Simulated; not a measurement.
Write a Python script for the program, Python API that makes a rigid torsion scan of C2H5BO, SMILES OC1BC1.

```yaml
atoms:
  - { symbol: O, position_ang: [-0.3930, 0.6599, -1.3884] }
  - { symbol: C, position_ang: [0.0367, 0.5923, -0.0941] }
  - { symbol: B, position_ang: [1.0798, -0.5949, 0.0436] }
  - { symbol: C, position_ang: [-0.3334, -0.6054, 0.6042] }
  - { symbol: H, position_ang: [-1.2569, 1.2546, -1.3486] }
  - { symbol: H, position_ang: [0.2407, 1.5379, 0.4848] }
  - { symbol: H, position_ang: [2.2029, -1.0789, -0.1065] }
  - { symbol: H, position_ang: [-1.0260, -1.2906, 0.0324] }
  - { symbol: H, position_ang: [-0.4623, -0.5211, 1.7554] }
```

`run_torsion.py`
```python
"""Rigid torsion scan of C2H5BO."""

from dataclasses import dataclass

import dft as az
from ase import Atoms


@dataclass
class Options:
    basis_set: str = "def2-SVP"
    xc: str = "pbe0"
    fmax: float = 0.02
    level: str = "mp2"


opts = Options()


def main() -> None:
    atoms = Atoms(["O", "C", "B", "C", "H", "H", "H", "H", "H"], positions=[
        [-0.393, 0.6599, -1.3884],
        [0.0367, 0.5923, -0.0941],
        [1.0798, -0.5949, 0.0436],
        [-0.3334, -0.6054, 0.6042],
        [-1.2569, 1.2546, -1.3486],
        [0.2407, 1.5379, 0.4848],
        [2.2029, -1.0789, -0.1065],
        [-1.026, -1.2906, 0.0324],
        [-0.4623, -0.5211, 1.7554],
    ])

    # relax first, so that the scan starts from a minimum
    first = (
        az.Crystal.molecule_from_ase(atoms).calculation()
        .basis(gaussian=opts.basis_set)
        .functional(opts.xc)
        .relax(force_tolerance=opts.fmax, max_steps=80)
    )
    atoms.positions = first.run().report["positions_ang"]

    start = atoms.get_dihedral(2, 1, 0, 4)
    energies = {}
    for turn in range(0, 360, 30):
        turned = atoms.copy()
        turned.set_dihedral(2, 1, 0, 4, start + turn, indices=[0, 4])
        calculation = (
            az.Crystal.molecule_from_ase(turned).calculation()
            .basis(gaussian=opts.basis_set)
            .correlation(opts.level)
        )
        energies[round((start + turn) % 360)] = calculation.run().report["free_energy_ev"]
    floor = min(energies.values())
    print("dihedral B2-C1-O0-H4 (deg)   E - E(min) (kJ/mol)")
    for angle, e in sorted(energies.items()):
        print(f"{angle:8d} {96.485332 * (e - floor):14.3f}  " + "#" * int(30 * (e - floor) / max(max(energies.values()) - floor, 1e-9)))


if __name__ == "__main__":
    main()
```

Output of `python run_torsion.py`:
```text
dihedral B2-C1-O0-H4 (deg)   E - E(min) (kJ/mol)
      27         19.266  ############################
      57         20.460  ##############################
      87         14.803  #####################
     117          4.692  ######
     147          0.000
     177          5.790  ########
     207         14.508  #####################
     237         14.957  #####################
     267          7.836  ###########
     297          3.040  ####
     327          6.139  #########
     357         13.652  ####################
```

Reading the output:
- The scan is rigid and the energies are electronic, in a modest basis. With rigid groups the curve can differ much from the relaxed path, the start wasn't checked as a minimum of this torsion, and equivalent turns needn't return to the same energy.
- The start is relaxed with a density functional and scanned with the wavefunction method, so it isn't exactly that method's minimum.
- Wall time of the script: 37 s on 1 thread of Arm Neoverse V2 (shared host), peak memory 0.22 GiB.
